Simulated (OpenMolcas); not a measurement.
# Ni⁴⁺ among point charges: CASSCF and CASPT2 levels and susceptibility, part 2 of 2

How does a field of 4 point charges split the states of Ni⁴⁺, and what χT follows?

OpenMolcas 26.06; ANO-RCC-VDZP, DKH2, active space 6 electrons in 5 orbitals (3d), orbitals: per spin and parity. Surroundings: 4 point charges of -1.62 e arranged as a tetrahedron (Td), 2.12 Å from the ion. The steps go on from the part before.

## 7. CASPT2: IPEA 0.25, imaginary shift 0.1 (closed shells correlated: 3s 3p)

a.inp reads:

```
>>> COPY JOB001 $Project.JobIph
&CASPT2
Multistate=5 1 2 3 4 5
NoMult
Frozen=5
IPEA=0.25
Imaginary=0.1
MaxIter=60
WThr=0.0 0.3 0.05
PrWF=0.5
NoMix
>>> COPY JOB002 $Project.JobIph
&CASPT2
Multistate=45 1 2 3 4 5 6 7 8 9 10 11 12 13 14 15 16 17 18 19 20 21 22
23 24 25 26 27 28 29 30 31 32 33 34 35 36 37 38 39 40 41 42 43 44 45
NoMult
Frozen=5
IPEA=0.25
Imaginary=0.1
MaxIter=60
WThr=0.0 0.3 0.05
PrWF=0.5
NoMix
>>> COPY JOB003 $Project.JobIph
&CASPT2
Multistate=50 1 2 3 4 5 6 7 8 9 10 11 12 13 14 15 16 17 18 19 20 21 22
23 24 25 26 27 28 29 30 31 32 33 34 35 36 37 38 39 40 41 42 43 44 45 46
47 48 49 50
NoMult
Frozen=5
IPEA=0.25
Imaginary=0.1
MaxIter=60
WThr=0.0 0.3 0.05
PrWF=0.5
NoMix
```

The log of the run:

```text
Orbital specifications:
      -----------------------

      Symmetry species                           1
                                                 a
      Frozen orbitals                            5
      Inactive orbitals                          4
      Active orbitals                            5
      Secondary orbitals                        20
      Deleted orbitals                           0
      Number of basis functions                 34
Type of calculation                        SS-CASPT2
      Fock operator                              state-specific
      IPEA shift                                 0.25
      Real shift                                 0.00
      Imaginary shift                            0.10
      The input orbitals will be transformed to quasi-canonical
Reference energy:       -1521.4736968463
      E2 (Non-variational):      -0.2942487940
      Shift correction:          -0.0000512279
      E2 (Variational):          -0.2943000219
      Total energy:           -1521.7679968682
      Residual norm:              0.0000005083
      Reference weight:           0.96521
      Contributions to the CASPT2 correlation energy
      Active & Virtual Only:         -0.0842467222
      One Inactive Excited:          -0.1467321013
      Two Inactive Excited:          -0.0632699706
Reference energy:       -1521.4736968463
      E2 (Non-variational):      -0.2942486807
      Shift correction:          -0.0000512121
      E2 (Variational):          -0.2942998929
      Total energy:           -1521.7679967392
      Residual norm:              0.0000005062
      Reference weight:           0.96522
      Contributions to the CASPT2 correlation energy
      Active & Virtual Only:         -0.0842460974
      One Inactive Excited:          -0.1467325484
      Two Inactive Excited:          -0.0632700349
::    CASPT2 Root  1     Total energy:  -1521.76799687
::    CASPT2 Root  2     Total energy:  -1521.76799674
::    CASPT2 Root  3     Total energy:  -1521.76487878
::    CASPT2 Root  4     Total energy:  -1521.76487779
::    CASPT2 Root  5     Total energy:  -1521.76487878
Orbital specifications:
      -----------------------

      Symmetry species                           1
                                                 a
      Frozen orbitals                            5
      Inactive orbitals                          4
      Active orbitals                            5
      Secondary orbitals                        20
      Deleted orbitals                           0
      Number of basis functions                 34
Type of calculation                        SS-CASPT2
      Fock operator                              state-specific
      IPEA shift                                 0.25
      Real shift                                 0.00
      Imaginary shift                            0.10
      The input orbitals will be transformed to quasi-canonical
Reference energy:       -1521.3412777608
      E2 (Non-variational):      -0.2974633087
      Shift correction:          -0.0000506946
      E2 (Variational):          -0.2975140033
      Total energy:           -1521.6387917642
      Residual norm:              0.0000001767
      Reference weight:           0.96495
      Contributions to the CASPT2 correlation energy
      Active & Virtual Only:         -0.0829477878
      One Inactive Excited:          -0.1575833729
      Two Inactive Excited:          -0.0569321481
Reference energy:       -1521.3412777608
      E2 (Non-variational):      -0.2975190493
      Shift correction:          -0.0000507164
      E2 (Variational):          -0.2975697657
      Total energy:           -1521.6388475265
      Residual norm:              0.0000001769
      Reference weight:           0.96494
      Contributions to the CASPT2 correlation energy
      Active & Virtual Only:         -0.0829473820
      One Inactive Excited:          -0.1575914196
      Two Inactive Excited:          -0.0569802478
::    CASPT2 Root  1     Total energy:  -1521.63879176
::    CASPT2 Root  2     Total energy:  -1521.63884753
::    CASPT2 Root  3     Total energy:  -1521.63876973
::    CASPT2 Root  4     Total energy:  -1521.63882840
::    CASPT2 Root  5     Total energy:  -1521.63884571
::    CASPT2 Root  6     Total energy:  -1521.63715460
::    CASPT2 Root  7     Total energy:  -1521.63711618
::    CASPT2 Root  8     Total energy:  -1521.63715406
::    CASPT2 Root  9     Total energy:  -1521.63656762
::    CASPT2 Root 10     Total energy:  -1521.63657196
::    CASPT2 Root 11     Total energy:  -1521.63658273
::    CASPT2 Root 12     Total energy:  -1521.64278219
::    CASPT2 Root 13     Total energy:  -1521.64280129
::    CASPT2 Root 14     Total energy:  -1521.64279256
::    CASPT2 Root 15     Total energy:  -1521.63094410
::    CASPT2 Root 16     Total energy:  -1521.63033998
::    CASPT2 Root 17     Total energy:  -1521.63020242
::    CASPT2 Root 18     Total energy:  -1521.63023674
::    CASPT2 Root 19     Total energy:  -1521.62864514
::    CASPT2 Root 20     Total energy:  -1521.62861671
::    CASPT2 Root 21     Total energy:  -1521.62865083
::    CASPT2 Root 22     Total energy:  -1521.61016282
::    CASPT2 Root 23     Total energy:  -1521.60923955
::    CASPT2 Root 24     Total energy:  -1521.60958428
::    CASPT2 Root 25     Total energy:  -1521.60934846
::    CASPT2 Root 26     Total energy:  -1521.60845725
::    CASPT2 Root 27     Total energy:  -1521.60874266
::    CASPT2 Root 28     Total energy:  -1521.60661698
::    CASPT2 Root 29     Total energy:  -1521.60664025
::    CASPT2 Root 30     Total energy:  -1521.60666214
Orbital specifications:
      -----------------------

      Symmetry species                           1
                                                 a
      Frozen orbitals                            5
      Inactive orbitals                          4
      Active orbitals                            5
      Secondary orbitals                        20
      Deleted orbitals                           0
      Number of basis functions                 34
Type of calculation                        SS-CASPT2
      Fock operator                              state-specific
      IPEA shift                                 0.25
      Real shift                                 0.00
      Imaginary shift                            0.10
      The input orbitals will be transformed to quasi-canonical
Reference energy:       -1521.2756348712
      E2 (Non-variational):      -0.2977754349
      Shift correction:          -0.0000508247
      E2 (Variational):          -0.2978262596
      Total energy:           -1521.5734611309
      Residual norm:              0.0000001294
      Reference weight:           0.96496
      Contributions to the CASPT2 correlation energy
      Active & Virtual Only:         -0.0821588276
      One Inactive Excited:          -0.1618763981
      Two Inactive Excited:          -0.0537402092
Reference energy:       -1521.2756348712
      E2 (Non-variational):      -0.2976843194
      Shift correction:          -0.0000508530
      E2 (Variational):          -0.2977351724
      Total energy:           -1521.5733700436
      Residual norm:              0.0000001308
      Reference weight:           0.96497
      Contributions to the CASPT2 correlation energy
      Active & Virtual Only:         -0.0821465704
      One Inactive Excited:          -0.1618013122
      Two Inactive Excited:          -0.0537364368
::    CASPT2 Root  1     Total energy:  -1521.57346113
::    CASPT2 Root  2     Total energy:  -1521.57337004
::    CASPT2 Root  3     Total energy:  -1521.57324784
::    CASPT2 Root  4     Total energy:  -1521.57329889
::    CASPT2 Root  5     Total energy:  -1521.57329666
::    CASPT2 Root  6     Total energy:  -1521.57401175
::    CASPT2 Root  7     Total energy:  -1521.57109660
::    CASPT2 Root  8     Total energy:  -1521.57115159
::    CASPT2 Root  9     Total energy:  -1521.57108106
::    CASPT2 Root 10     Total energy:  -1521.57154202
::    CASPT2 Root 11     Total energy:  -1521.57161575
::    CASPT2 Root 12     Total energy:  -1521.57151703
::    CASPT2 Root 13     Total energy:  -1521.57191881
::    CASPT2 Root 14     Total energy:  -1521.57163331
::    CASPT2 Root 15     Total energy:  -1521.57166995
::    CASPT2 Root 16     Total energy:  -1521.57156869
::    CASPT2 Root 17     Total energy:  -1521.56767760
::    CASPT2 Root 18     Total energy:  -1521.56778264
::    CASPT2 Root 19     Total energy:  -1521.56675145
::    CASPT2 Root 20     Total energy:  -1521.56673920
::    CASPT2 Root 21     Total energy:  -1521.56678455
::    CASPT2 Root 22     Total energy:  -1521.56367591
::    CASPT2 Root 23     Total energy:  -1521.54536290
::    CASPT2 Root 24     Total energy:  -1521.54056307
::    CASPT2 Root 25     Total energy:  -1521.54052005
::    CASPT2 Root 26     Total energy:  -1521.53754242
::    CASPT2 Root 27     Total energy:  -1521.53743892
::    CASPT2 Root 28     Total energy:  -1521.53743125
::    CASPT2 Root 29     Total energy:  -1521.49259149
::    CASPT2 Root 30     Total energy:  -1521.49233386
```

This run took 9 s in all on 1 thread of Arm Neoverse V1, shared host.

SS-CASPT2: lowest energy less the reference's lowest, -0.2943 hartree; reference weights 0.956 to 0.965.

States without spin-orbit coupling:

```csv
state,degeneracy,E (cm-1),free-ion L (%)
5E,2,0,D (100)
5T2,3,684,D (100)
3T1,3,27479,P (92)
3E,2,28347,H (100)
3T1,3,28355,H (99)
3T2,3,28719,H (100)
3T1,3,28844,H (99)
3A2,1,30080,F (100)
3T2,3,30230,F (99)
3T1,3,30586,F (92)
3A1,1,34641,G (100)
3T1,3,34810,G (99)
3E,2,34984,G (100)
3T2,3,35414,G (100)
1A2,1,42575,I (100)
1E,2,42706,I (99)
1T2,3,42735,I (99)
1A1,1,43034,I (96)
1T2,3,43099,G (99)
1T1,3,43113,I (97)
1T2,3,43212,I (99)
3E,2,43457,D (100)
3T2,3,43744,D (100)
1E,2,43953,G (99)
```

With spin-orbit coupling:

```tsv
E (cm-1)	Degeneracy	Label	2S+1
0	1	A1	5
48	3	T1	5
90	2	E	5
210	3	T2	5
690	1	A2	5
1050	3	T2	5
1310	3	T1	5
1680	2	E	5
1890	3	T2	5
2180	3	T1	5
2360	1	A1	5
26960	2	E	3
26970	3	T2	3
28600	1	A1	3
28620	3	T1	3
28650	3	T2	3
28950	1	A2	3
29010	3	T2	3
29010	2	E	3
29020	3	T1	3
29100	2	E	3
29180	3	T2	3
29220	3	T1	3
29370	3	T2	3
```

Powder χT (cm³ K/mol): 0.33 at 2 K, 0.82 at 5 K, 1.63 at 10 K, 3.04 at 20 K, 4.62 at 50 K, 5.12 at 100 K, 5.26 at 150 K, 5.33 at 200 K, 5.36 at 250 K, 5.38 at 300 K.

## 8. The methods side by side

A. CASSCF
B. SS-CASPT2, IPEA 0.25, imaginary shift 0.1 (closed shells correlated: 3s 3p)

```csv
method,ground state,first state of that spin (cm-1),first gap with spin-orbit (cm-1),χT at 300 K
A,5E,5T2 601.9,43.6,5.44
B,5E,5T2 684.4,47.5,5.38
```

## 9. Results

What follows sums up all 2 parts.

```
                                            quantity                                                                        value
                                              method  SS-CASPT2, IPEA 0.25, imaginary shift 0.1 (closed shells correlated: 3s 3p)
                              spin-free ground state                                               5E, 2-fold in its orbital part
first state of the same spin within the active space                                                              5T2 at 684 cm⁻¹
                                        lowest level                                                                    1-fold A1
                                          next level                                                                    47.5 cm⁻¹
                                         χT at 300 K                                                               5.38 cm³ K/mol
                           effective moment at 300 K                                                                      6.56 μB
```

Cost by method:

```csv
method,time of its own steps,time with the reference
A. CASSCF,26 s,26 s
"B. SS-CASPT2, IPEA 0.25, imaginary shift 0.1, +3s 3p",9 s,35 s
```

Times are of one thread on a shared host.

In words: The spin-free ground state (5E) comes to 100 % from free-ion D terms and keeps the highest spin of the shell. χT at 300 K is 5.38, against 3.01 cm³ K/mol for the spin alone, so orbital moment adds to it. An active space of the d shell alone favours high spin; real ions in strong fields can be low spin. CASPT2 does not keep the components of a term degenerate, and the means are used. An orbital doublet at a regular site is open to a Jahn-Teller distortion, which this geometry leaves out. The field of point charges can differ much from that of real complexes. Point charges carry no covalency, so the field is a model and not that of real ligands.
